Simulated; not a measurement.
# N₂ on a two-dimensional sheet of WS₂ of the 1T type: a line through a two-coordinate scan, part 2 of 2

One line of a two-coordinate grid on N₂ on a two-dimensional sheet of WS₂ of the 1T type (12 atoms of substrate and one adsorbate in a 2 × 2 cell): height of the N2 axis above the plane of S5 is varied, at distance N13-N14 = 1.531 Å.

DFT PBE+D3(BJ), scalar-relativistic, plane waves, PAW. Earlier steps stand in the parts before.

## 7. Point (1.531 Å, 2.60 Å)

The input, input.yaml:

```yaml
crystal:
  lattice:
    - [6.3373524316, 1.0e-10, 0.0]
    - [-3.1686762158, 5.4883081985, 0.0]
    - [0.0, 0.0, 21.1857338717]
  atoms:
    - { symbol: W, position: [0.0, 0.0, 0.2639921265] }
    - { symbol: W, position: [0.0, 0.5, 0.2639921265] }
    - { symbol: W, position: [0.5, 0.0, 0.2639921265] }
    - { symbol: W, position: [0.5, 0.5, 0.2639921265] }
    - { symbol: S, position: [0.1666666667, 0.3333333333, 0.3391779541] }
    - { symbol: S, position: [0.1666666667, 0.8333333333, 0.3391779541] }
    - { symbol: S, position: [0.6666666667, 0.3333333333, 0.3391779541] }
    - { symbol: S, position: [0.6666666667, 0.8333333333, 0.3391779541] }
    - { symbol: S, position: [0.3333333333, 0.1666666667, 0.1888062988] }
    - { symbol: S, position: [0.3333333333, 0.6666666667, 0.1888062988] }
    - { symbol: S, position: [0.8333333333, 0.1666666667, 0.1888062988] }
    - { symbol: S, position: [0.8333333333, 0.6666666667, 0.1888062988] }
    - { symbol: "N", position: [0.7958748994, 0.8333333333, 0.4619020484] }
    - { symbol: "N", position: [1.0374584339, 0.8333333333, 0.4619020484] }
basis:
  ecutwfc: 420
kpoints:
  mp_grid: { grid: [6, 6, 1] }
hamiltonian:
  xc: pbe
  pseudopotentials: { kind: paw, paw: { folder: soft_1 } }
  dispersion: d3bj
scf:
  occupations: { method: gaussian, width: 0.1 }
output:
  forces: true
  eigenvalues: true
efield:
  axis: 3
  dipole_correction: true
  ramp_width: 0.04
```

Launch:

```sh
dft run input.yaml --threads 2 --pin off --max-ram 6144MiB --backend cpu --events-out ev --progress --plain --runs-dir out
```

The program printed (excerpt; [...] marks lines left out):

```text
[...]
SCF converged after 9 iterations
Free energy (F): -49533.189827 eV
[...]
E sigma→0 (E₀):  -49533.172372 eV
Entropy (-TS):   -0.034910 eV (-2.494 meV/atom)
Fermi energy:    -0.103766 eV
Dipole field:    D = -0.044460 V/Å  (p = -0.181048 e·Å, saw-weighted, corrected)
Work function:   Φ+ = 5.8096 eV   Φ− = 4.8677 eV
Levels:          The Fermi level and band energies are counted from a zero that moves with the ramp; work functions are not
[...]
--- Forces (eV/Å), atoms counted from 1 ---
  atom   1  W      0.00000000    -0.15606143     0.18312956
  atom   2  W      0.02742905     0.22417836     0.01217913
  atom   3  W      0.00000000    -0.25788026    -0.05067024
  atom   4  W     -0.02742905     0.22417836     0.01217913
  atom   5  S     -0.00000000     0.01990903     0.05399588
  atom   6  S      0.07298256    -0.02451405    -0.17564648
  atom   7  S      0.00000000    -0.04039261     0.00014472
  atom   8  S     -0.07298256    -0.02451405    -0.17564648
[...]
--- Band table (eV; the first three rows and the last of 13) ---
[...]
```

Run time: 17 s. Hardware: 2 threads of Intel Xeon 6975P-C (Granite Rapids), shared host; peak memory 1.3 GiB.

From the log: work function 5.81 eV (top face), 4.87 eV (bottom face); dipole along +c -0.181 e·Å per cell.

## 8. Point (1.531 Å, 3.00 Å)

Changes to input.yaml since step 7:

```diff
@@ -18,4 +18,4 @@
     - { symbol: S, position: [0.8333333333, 0.6666666667, 0.1888062988] }
-    - { symbol: "N", position: [0.7958748994, 0.8333333333, 0.4619020484] }
-    - { symbol: "N", position: [1.0374584339, 0.8333333333, 0.4619020484] }
+    - { symbol: "N", position: [0.7958748994, 0.8333333333, 0.4807826783] }
+    - { symbol: "N", position: [1.0374584339, 0.8333333333, 0.4807826783] }
 basis:
@@ -33,2 +33,6 @@
   eigenvalues: true
+  write_density: true
+  write_potential: true
+  elf: true
+  volumetric_format: npy
 efield:
```

Launch:

```sh
dft run input.yaml --threads 2 --pin off --max-ram 6144MiB --backend cpu --events-out ev --progress --plain --runs-dir out
```

The program printed (excerpt; [...] marks lines left out):

```text
Warning: RAYON_NUM_THREADS=2 ignored (pool sized by the plan → 2); use --threads N
[...]
[... 5 set-up lines as earlier in the session ...]
[...]
Crystal: 14 atoms, lattice volume = 736.868 Å³
Basis set: ecut = 420 eV, 14351 PW (Γ), exchange–correlation on 90×90×288 points (8 copies of the dense FFT grid, shifted against one another)
Bands: 71, of which v1, the nominal top of the filled ones, is band 57 counted from 1 (56 counted from 0)
[... 2 set-up lines as earlier in the session ...]
k-points: 13 of 36 (time reversal used)
[...]
WARN: The output density's exchange-correlation potential varies sharply where the density is thin. Do not read a vacuum level from v_tot or v_xc, or from such a field of the output density. On a cell that repeats whose density bears no net charge and no dipole along the vacuum's axis use [...]
SCF converged after 9 iterations
Free energy (F): -49533.211795 eV
[...]
E sigma→0 (E₀):  -49533.191995 eV
Entropy (-TS):   -0.039599 eV (-2.828 meV/atom)
Fermi energy:    -0.050139 eV
Dipole field:    D = -0.037540 V/Å  (p = -0.152869 e·Å, saw-weighted, corrected)
Work function:   Φ+ = 5.6634 eV   Φ− = 4.8681 eV
Levels:          The Fermi level and band energies are counted from a zero that moves with the ramp; work functions are not
[...]
--- Forces (eV/Å), atoms counted from 1 ---
  atom   1  W      0.00000000    -0.10343935     0.07019786
  atom   2  W      0.01421567     0.15083789    -0.00286455
  atom   3  W      0.00000000    -0.17357344    -0.00670328
  atom   4  W     -0.01421567     0.15083789    -0.00286455
  atom   5  S     -0.00000000     0.00579001     0.05500281
  atom   6  S      0.02881102    -0.01457729     0.00336035
  atom   7  S      0.00000000    -0.01848313     0.02565375
  atom   8  S     -0.02881102    -0.01457729     0.00336035
[...]
--- Band table (eV; the first three rows and the last of 13) ---
[...]
```

Run time: 21 s. Hardware: 2 threads of Intel Xeon 6975P-C (Granite Rapids), shared host; peak memory 1.3 GiB.

Read from this run: work function 5.66 eV (top face), 4.87 eV (bottom face); dipole along +c -0.153 e·Å per cell.

The maps below are laid out on this run's own conventional cell (a, b, c = 10.977, 6.337, 21.186 Å).

Density in a lattice plane of the grid's cell (edges 10.98 and 21.19 Å, at 0.000 of the third edge), which holds W and S.

Values in e/Å³, 12 rows by 6 columns:
```
0.00 0.00 0.00 0.00 0.00 0.00
0.00 0.00 0.00 0.00 0.00 0.00
0.00 0.00 0.00 0.00 0.00 0.00
0.00 0.00 0.00 0.00 0.00 0.00
0.00 0.00 0.00 0.00 0.00 0.00
0.17 0.00 0.00 0.00 0.00 0.17
0.02 0.05 0.01 0.00 0.05 0.02
0.19 0.30 0.08 0.19 0.30 0.08
5.57 0.16 0.33 5.57 0.16 0.33
0.07 0.05 1.11 0.07 0.05 1.11
0.00 0.00 0.01 0.00 0.00 0.01
0.00 0.00 0.00 0.00 0.00 0.00
```
Columns run along the first of these edges and rows up along the second, over one cell in 6 and 12 even steps from the bottom left corner. Atoms in the plane (fractional): W at (0.00, 0.26), W at (0.50, 0.26), S at (0.17, 0.34), S at (0.67, 0.34), S at (0.33, 0.19), S at (0.83, 0.19).

ELF in the same plane.

Ten even steps from '0' (0.00) to '9' (0.94):
```
000000000000
000000000000
000000000000
000000000000
000000000000
000000000000
000000000000
000000000000
100000000012
410000000147
400000000046
049500059400
180801180801
647612647612
432442432442
220808220808
000897000897
000161000161
000000000000
000000000000
```
Columns run along the first of these edges and rows up along the second, over one cell in 12 and 20 even steps from the bottom left corner. Atoms in the plane (fractional): W at (0.00, 0.26), W at (0.50, 0.26), S at (0.17, 0.34), S at (0.67, 0.34), S at (0.33, 0.19), S at (0.83, 0.19).

Both are smooth fields of the valence electrons: close to the nuclei they are not physical.

The highest ELF values outside the cores: 0.95 beside S, off the lines to its neighbours, 1.0 Å from S; 0.94 in the shell around S, 0.8 Å from S; 0.93 beside N, off the lines to its neighbours, 0.6 Å from N.

## 9. Grid point (1.531 Å, 3.60 Å)

Changes to input.yaml since step 8:

```diff
@@ -18,4 +18,4 @@
     - { symbol: S, position: [0.8333333333, 0.6666666667, 0.1888062988] }
-    - { symbol: "N", position: [0.7958748994, 0.8333333333, 0.4807826783] }
-    - { symbol: "N", position: [1.0374584339, 0.8333333333, 0.4807826783] }
+    - { symbol: "N", position: [0.7958748994, 0.8333333333, 0.5091036231] }
+    - { symbol: "N", position: [1.0374584339, 0.8333333333, 0.5091036231] }
 basis:
@@ -33,6 +33,2 @@
   eigenvalues: true
-  write_density: true
-  write_potential: true
-  elf: true
-  volumetric_format: npy
 efield:
```

Launch:

```sh
dft run input.yaml --threads 2 --pin off --max-ram 6144MiB --backend cpu --events-out ev --progress --plain --runs-dir out
```

The program printed (excerpt; [...] marks lines left out):

```text
Warning: RAYON_NUM_THREADS=2 ignored (pool sized by the plan → 2); use --threads N
[...]
[... 5 set-up lines as earlier in the session ...]
[...]
Crystal: 14 atoms, lattice volume = 736.868 Å³
Basis set: ecut = 420 eV, 14351 PW (Γ), exchange–correlation on 90×90×288 points (8 copies of the dense FFT grid, shifted against one another)
Bands: 71, of which v1, the nominal top of the filled ones, is band 57 counted from 1 (56 counted from 0)
[... 2 set-up lines as earlier in the session ...]
k-points: 13 of 36 (time reversal used)
[...]
SCF converged after 8 iterations
Free energy (F): -49533.150751 eV
[...]
E sigma→0 (E₀):  -49533.128509 eV
Entropy (-TS):   -0.044485 eV (-3.177 meV/atom)
Fermi energy:    0.011953 eV
Dipole field:    D = -0.029948 V/Å  (p = -0.121954 e·Å, saw-weighted, corrected)
Work function:   Φ+ = 5.5037 eV   Φ− = 4.8692 eV
Levels:          The Fermi level and band energies are counted from a zero that moves with the ramp; work functions are not
[...]
--- Forces (eV/Å), atoms counted from 1 ---
  atom   1  W      0.00000000    -0.04409450     0.01914615
  atom   2  W      0.00403491     0.05893649     0.00004163
  atom   3  W      0.00000000    -0.06686506     0.00598247
  atom   4  W     -0.00403491     0.05893649     0.00004163
  atom   5  S      0.00000000    -0.00029630     0.04725137
  atom   6  S      0.00411332    -0.00390257     0.05503887
  atom   7  S      0.00000000    -0.00459407     0.03662097
  atom   8  S     -0.00411332    -0.00390257     0.05503887
[...]
--- Band table (eV; the first three rows and the last of 13) ---
[...]
```

Run time: 14 s. Hardware: 2 threads of Intel Xeon 6975P-C (Granite Rapids), shared host; peak memory 1.3 GiB.

Read from this run: work function 5.50 eV (top face), 4.87 eV (bottom face); dipole along +c -0.122 e·Å per cell.

## 10. Results

What follows sums up all 2 parts.

| height of the N2 axis above the plane of S5 (Å) | step | energy (eV) | slope (eV per Å) | work function of the top face (eV) | dipole moment (e·Å) |
| --- | --- | --- | --- | --- | --- |
| 1.12 | 3 | 3.6 | −23.4 | 5.99 | −0.194 |
| 1.44 | 4 | 0.35 | −1.9 | 6.21 | −0.235 |
| 1.76 | 6 | 0.44 | 0.7 | 5.99 | −0.190 |
| 2.08 | – | 0.35 | −0.9 | 5.89 | −0.189 |
| 2.60 | 7 | 0.022 | −0.2 | 5.81 | −0.181 |
| 3.00 | 8 | 0.0 | 0.1 | 5.66 | −0.153 |
| 3.60 | 9 | 0.06 | 0.1 | 5.50 | −0.122 |

Energies count from the lowest point of the line. Rows without a step come from runs not printed here or follow by symmetry. Slopes come from the forces (and the stress, where the cell changes), not from differences of energies.

```csv
run,outcome
"step 5, run with xc_grid 4, n_extra_bands 32, ecutwfc left out (against step 4)",0.0 meV/atom
```

Of the points computed the energy is lowest at 3.00 Å. The line crosses 2 dips; the next, at 1.44 Å, lies 0.35 eV higher. The highest point computed, at 1.12 Å, lies 3.6 eV above the lowest. This is one cut through a surface in two coordinates; the map's lowest point lies off it. The runs have no spin polarisation; an open-shell atom or a torn bond's fragment regains its moment more than about 2.3 Å from its partners, so points where that holds lie too high, by up to some tenths of an eV; an intact closed-shell molecule is not affected. Spin-orbit coupling is left out for W.
